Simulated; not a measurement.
What does this script print? It uses the Python package of the program (0.2.0).

`energy_c2h6insi.py`:
```python
# -*- coding: utf-8 -*-
"""Single point of C2H6INSi in a Gaussian basis."""

from pathlib import Path

import dft
from ase import Atoms

atoms = Atoms(["C", "Si", "I", "C", "N", "H", "H", "H", "H", "H", "H"], positions=[
    [-0.2842, 1.5055, -0.4142],
    [0.1736, 0.2194, 0.754],
    [-1.5478, 0.0887, 2.5329],
    [0.4015, -1.4609, -0.0384],
    [0.2822, -1.624, -1.3347],
    [-1.2953, 1.3376, -0.8956],
    [0.432, 1.6695, -1.222],
    [-0.389, 2.5343, 0.0717],
    [1.464, 0.6171, 1.4512],
    [0.461, -2.3342, 0.6601],
    [0.3673, -2.61, -1.5445],
])
geometry = dft.Crystal.molecule_from_ase(atoms)

model = (
    geometry.calculation()
    .basis(gaussian="def2-SVPD")
    .functional(dft.LibraryFunctional("BHLYP"))
    .orbitals()
)
outcome = model.run(threads=1, runs_dir="out")
data = outcome.report

print("reference energy %16.6f eV" % data["reference_energy_ev"])
print("total energy     %16.6f eV" % data["free_energy_ev"])
print("occupied (up, down):", data["n_occupied"], " virtual:", data["n_virtual"], " frozen:", data["n_frozen"])

state = data["mean_field"]["state"]
print(f"mean field: {state['energy']['hartree']:.7f} Ha, <S^2> = {abs(state['spin_squared']):.4f}, stability: {state.get('stability', {}).get('kind')}")

lines = Path(data["orbitals_path"]).read_text().splitlines()
field_of = lambda key: [line.split("=")[1].strip() for line in lines if line.startswith(key)]
orbitals = [(27.211386 * float(e), s, float(n)) for e, s, n in zip(field_of("Ene="), field_of("Spin="), field_of("Occup="))]
homo = max(e for e, _, n in orbitals if n > 0.5)
lumo = min(e for e, _, n in orbitals if n < 0.5)
print(f"HOMO {homo:.3f} eV, LUMO {lumo:.3f} eV, gap {lumo - homo:.3f} eV")
```

```console
$ python energy_c2h6insi.py
reference energy    -19632.194210 eV
total energy        -19632.194210 eV
occupied (up, down): [32, 32]  virtual: [135, 135]  frozen: 0
mean field: -721.4698301 Ha, <S^2> = 0.0000, stability: minimum
HOMO -8.536 eV, LUMO -0.669 eV, gap 7.866 eV
```

Total energies depend on the basis set; only differences at equal settings carry meaning. The geometry is a force-field or estimated start, not a minimum of this method, and the basis set is short of its limit. def2 sets replace the cores of elements past krypton by effective core potentials. Levels such as HOMO and LUMO are orbital energies: with these approximate functionals they aren't the ionisation energy and electron affinity, and their gap isn't the fundamental gap. Hardware and time: 9 s on 1 thread of AMD EPYC 7R43 64-Core Processor (Zen 3), with other jobs on the host, peak memory 0.58 GiB.

(A comment or docstring line of the script was reworded after the run, the code is as it ran; lines on the test bed's own set-up are left out of the output.)
